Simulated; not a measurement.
# Nb started on a Hf site and a Hf vacancy in orthorhombic Pca2_1 HfO2, 95 atoms, charge 0

How does the host give way around this defect, and what happens to the levels at the gap? The levels of theory are PBEsol, HSE06 and r²SCAN.

Method: density functional theory, PAW datasets, plane waves.

## (1) Starting point

95 atoms (30 Hf, 1 Nb, 64 O); a = 10.457 Å, b = 10.035 Å, c = 10.083 Å, α = 90.00°, β = 90.00°, γ = 90.00°. All atoms were shaken off their sites by about 0.02 Å along each axis; atoms next to an added one may be pushed further to make room. Defect site 1: (0.516, 0.634, 0.624). Defect site 2: (0.266, 0.866, 0.624). Starting moments add up to 1 μB.

The runs, in order: (2) PBEsol relaxation at the single k point (¼, ¼, ¼), on 1 × NVIDIA GB200 with 8 threads of Arm Neoverse-V2; (3) HSE06 single point at the single k point (¼, ¼, ¼), on 1 × NVIDIA GB200 with 8 threads of Arm Neoverse-V2; (4) r²SCAN single point at the single k point (¼, ¼, ¼), on 1 × NVIDIA GB200 with 8 threads of Arm Neoverse-V2.

## (2) PBEsol relaxation in the fixed cell

in.yaml

```yaml
crystal:
  lattice:
    - [10.456577, 0.000000, 0.000000]
    - [0.000000, 10.034553, 0.000000]
    - [0.000000, 0.000000, 10.083143]
  atoms:
    - { symbol: Hf, position: [0.016647, 0.131121, 0.125744] }
    - { symbol: Hf, position: [0.018757, 0.135942, 0.623814] }
    - { symbol: Hf, position: [0.017382, 0.632986, 0.124399] }
    - { symbol: Hf, position: [0.014974, 0.635928, 0.622786] }
    - { symbol: Hf, position: [0.513559, 0.130561, 0.122115] }
    - { symbol: Hf, position: [0.515620, 0.132451, 0.625971] }
    - { symbol: Hf, position: [0.516714, 0.633284, 0.122796] }
    - { symbol: Hf, position: [0.485377, 0.365106, 0.375879] }
    - { symbol: Hf, position: [0.484086, 0.367362, 0.871797] }
    - { symbol: Hf, position: [0.483699, 0.864060, 0.375281] }
    - { symbol: Hf, position: [0.485073, 0.866705, 0.873994] }
    - { symbol: Hf, position: [0.981690, 0.367181, 0.374878] }
    - { symbol: Hf, position: [0.983189, 0.365799, 0.875297] }
    - { symbol: Hf, position: [0.984212, 0.863099, 0.374773] }
    - { symbol: Hf, position: [0.983396, 0.869550, 0.869742] }
    - { symbol: Hf, position: [0.267185, 0.363524, 0.123183] }
    - { symbol: Hf, position: [0.264805, 0.367652, 0.624169] }
    - { symbol: Hf, position: [0.265915, 0.865393, 0.123205] }
    - { symbol: Hf, position: [0.766568, 0.367010, 0.124524] }
    - { symbol: Hf, position: [0.763318, 0.362356, 0.621179] }
    - { symbol: Hf, position: [0.768393, 0.864217, 0.122449] }
    - { symbol: Hf, position: [0.767598, 0.867392, 0.624627] }
    - { symbol: Hf, position: [0.236466, 0.131282, 0.372874] }
    - { symbol: Hf, position: [0.233147, 0.130978, 0.871369] }
    - { symbol: Hf, position: [0.234911, 0.633058, 0.371690] }
    - { symbol: Hf, position: [0.234634, 0.633480, 0.871535] }
    - { symbol: Hf, position: [0.736321, 0.132814, 0.371325] }
    - { symbol: Hf, position: [0.732027, 0.132360, 0.873193] }
    - { symbol: Hf, position: [0.731868, 0.630190, 0.374997] }
    - { symbol: Hf, position: [0.733632, 0.635439, 0.874239] }
    - { symbol: Nb, position: [0.514081, 0.636122, 0.622124], spin: 0.077 }
    - { symbol: O, position: [0.184522, 0.038795, 0.051779] }
    - { symbol: O, position: [0.183703, 0.035871, 0.553110], spin: 0.077 }
    - { symbol: O, position: [0.183362, 0.538924, 0.055194] }
    - { symbol: O, position: [0.186332, 0.538012, 0.555040] }
    - { symbol: O, position: [0.682367, 0.038586, 0.051795] }
    - { symbol: O, position: [0.685955, 0.031578, 0.556726] }
    - { symbol: O, position: [0.682494, 0.538723, 0.056912] }
    - { symbol: O, position: [0.686734, 0.531378, 0.554875], spin: 0.077 }
    - { symbol: O, position: [0.319707, 0.464009, 0.304232] }
    - { symbol: O, position: [0.313995, 0.461491, 0.804898] }
    - { symbol: O, position: [0.317484, 0.969176, 0.302943] }
    - { symbol: O, position: [0.315095, 0.965227, 0.803620], spin: 0.077 }
    - { symbol: O, position: [0.815754, 0.466961, 0.306081] }
    - { symbol: O, position: [0.816268, 0.462547, 0.806330] }
    - { symbol: O, position: [0.813758, 0.962767, 0.303550] }
    - { symbol: O, position: [0.811510, 0.964035, 0.803186] }
    - { symbol: O, position: [0.434783, 0.464514, 0.054069] }
    - { symbol: O, position: [0.437284, 0.464165, 0.556422], spin: 0.077 }
    - { symbol: O, position: [0.432947, 0.967233, 0.052495] }
    - { symbol: O, position: [0.434792, 0.963359, 0.556158], spin: 0.077 }
    - { symbol: O, position: [0.930650, 0.463190, 0.055791] }
    - { symbol: O, position: [0.933125, 0.463961, 0.556713] }
    - { symbol: O, position: [0.934322, 0.961619, 0.057153] }
    - { symbol: O, position: [0.932302, 0.964565, 0.553699] }
    - { symbol: O, position: [0.067216, 0.035650, 0.305267] }
    - { symbol: O, position: [0.064710, 0.037342, 0.802381] }
    - { symbol: O, position: [0.068607, 0.533915, 0.302033] }
    - { symbol: O, position: [0.060490, 0.533651, 0.806123] }
    - { symbol: O, position: [0.565275, 0.036852, 0.305367] }
    - { symbol: O, position: [0.564003, 0.038120, 0.805509] }
    - { symbol: O, position: [0.565254, 0.534576, 0.302493] }
    - { symbol: O, position: [0.568564, 0.539781, 0.803859], spin: 0.077 }
    - { symbol: O, position: [0.384340, 0.229637, 0.249145] }
    - { symbol: O, position: [0.386192, 0.229143, 0.748038] }
    - { symbol: O, position: [0.381360, 0.729678, 0.251126] }
    - { symbol: O, position: [0.384648, 0.724138, 0.752979], spin: 0.077 }
    - { symbol: O, position: [0.880321, 0.232877, 0.249958] }
    - { symbol: O, position: [0.885162, 0.228924, 0.747430] }
    - { symbol: O, position: [0.883832, 0.727992, 0.247979] }
    - { symbol: O, position: [0.885555, 0.728962, 0.747192] }
    - { symbol: O, position: [0.132854, 0.265085, 0.248685] }
    - { symbol: O, position: [0.136500, 0.270866, 0.748869] }
    - { symbol: O, position: [0.135750, 0.768509, 0.253379] }
    - { symbol: O, position: [0.135217, 0.769130, 0.751547], spin: 0.077 }
    - { symbol: O, position: [0.633011, 0.273366, 0.250922] }
    - { symbol: O, position: [0.632048, 0.272192, 0.751385] }
    - { symbol: O, position: [0.634745, 0.770977, 0.249155] }
    - { symbol: O, position: [0.632495, 0.770275, 0.747619], spin: 0.077 }
    - { symbol: O, position: [0.117057, 0.271818, 0.496431] }
    - { symbol: O, position: [0.115469, 0.273723, 0.000645] }
    - { symbol: O, position: [0.120437, 0.772913, 0.498994], spin: 0.077 }
    - { symbol: O, position: [0.115577, 0.770189, 0.000338] }
    - { symbol: O, position: [0.614956, 0.269223, 0.499382] }
    - { symbol: O, position: [0.616617, 0.270135, 0.001057] }
    - { symbol: O, position: [0.613069, 0.768434, 0.497689], spin: 0.077 }
    - { symbol: O, position: [0.617617, 0.771350, 0.999539] }
    - { symbol: O, position: [0.365943, 0.226021, 0.503504] }
    - { symbol: O, position: [0.369551, 0.227965, 0.000385] }
    - { symbol: O, position: [0.367478, 0.730973, 0.502956], spin: 0.077 }
    - { symbol: O, position: [0.366274, 0.730176, 0.000671] }
    - { symbol: O, position: [0.865419, 0.227755, 0.502170] }
    - { symbol: O, position: [0.866402, 0.229107, 0.001576] }
    - { symbol: O, position: [0.871329, 0.731995, 0.501052] }
    - { symbol: O, position: [0.866338, 0.730402, 0.001395] }
  symmetry: { detect: false }
kpoints:
  mp_grid: { grid: [1, 1, 1], shift: [0.25, 0.25, 0.25] }
hamiltonian:
  xc: pbesol
magnetization:
  spin_polarized: true
  initial_magnetization: 1
  spin_locking: { lock_magnetization: hard }
scf:
  occupations: { method: fermi_dirac, width: 0.01 }
relax:
  f_tol: 0.03
  max_steps: 80
  escape_saddle: false
  adjacent_minimum: "off"
output:
  forces: true
  eigenvalues: true
  populations: true
```

On the command line:

```
$ dft run in.yaml --threads 8 --pin off --max-ram 118750MiB --runs-dir r --events-out ev --progress --plain --backend cuda --devices 0, --max-vram 170GiB
```

The log of this run was not kept. Its report gave:

| item | value |
| --- | --- |
| plane waves | 20751 |
| k points | 1 |
| bands | 707 |
| electrons | 1177 |
| SCF iterations of the last step | 2 |
| free energy (eV) | -508489.9787 |
| E at zero smearing (eV) | -508489.9782 |
| Fermi energy (eV) | 14.372 |
| magnetisation (μB) | 1.000 |
| largest force (eV/Å) | 0.028 on atom 18 |

Wall time 20 s (1 × NVIDIA GB200 with 8 threads of Arm Neoverse-V2, shared host); peak host memory 2.2 GiB.


The walk:

| accepted step | energy change (eV) | largest force component (eV/Å) | SCF cycles |
| --- | --- | --- | --- |
| 1 | 0.000 | 2.148 | 41 |
| 2 | -1.955 | 0.762 | 14 |
| 3 | -2.351 | 0.479 | 15 |
| 4 | -2.554 | 0.322 | 12 |
| 5 | -2.647 | 0.334 | 12 |
| 6 | -2.709 | 0.187 | 9 |
| 7 | -2.740 | 0.098 | 14 |
| 8 | -2.742 | 0.084 | 7 |
| 9 | -2.743 | 0.021 | 7 |
| 10 | -2.743 | 0.021 | 2 |

Largest shifts, less the median shift:

| atom | shift (Å) | dx | dy | dz |
| --- | --- | --- | --- | --- |
| O43 | 0.745 | -0.045 | -0.150 | 0.728 |
| O90 | 0.368 | 0.230 | -0.251 | -0.139 |
| O33 | 0.253 | 0.056 | 0.240 | 0.053 |
| O82 | 0.223 | -0.128 | -0.153 | -0.101 |
| O32 | 0.218 | -0.003 | 0.053 | 0.212 |
| O51 | 0.213 | 0.151 | 0.088 | -0.121 |
| Hf24 | 0.151 | -0.043 | 0.058 | 0.133 |
| O75 | 0.137 | -0.130 | -0.043 | -0.001 |

Distances from the placed atom Nb31:

| atom | before (Å) | after (Å) | own shift (Å) |
| --- | --- | --- | --- |
| O90 | 2.168 | 1.948 | 0.368 |
| O49 | 2.015 | 1.951 | 0.121 |
| O67 | 2.086 | 1.969 | 0.120 |
| O86 | 2.100 | 2.091 | 0.056 |
| O39 | 2.196 | 2.109 | 0.114 |
| O79 | 2.224 | 2.190 | 0.073 |
| O63 | 2.149 | 2.211 | 0.061 |
| O41 | 3.293 | 3.326 | 0.032 |

Spacing of the frontier levels at the single k point (¼, ¼, ¼): 0.09 eV (14.323 to 14.418 eV). This point lies off Γ, so the spacing can exceed the gap by much.

Largest Löwdin moments: O33 +0.73, O43 -0.50, O51 +0.48, O50 -0.38, O37 +0.26, O80 +0.22.

[end of part 1 of 2]
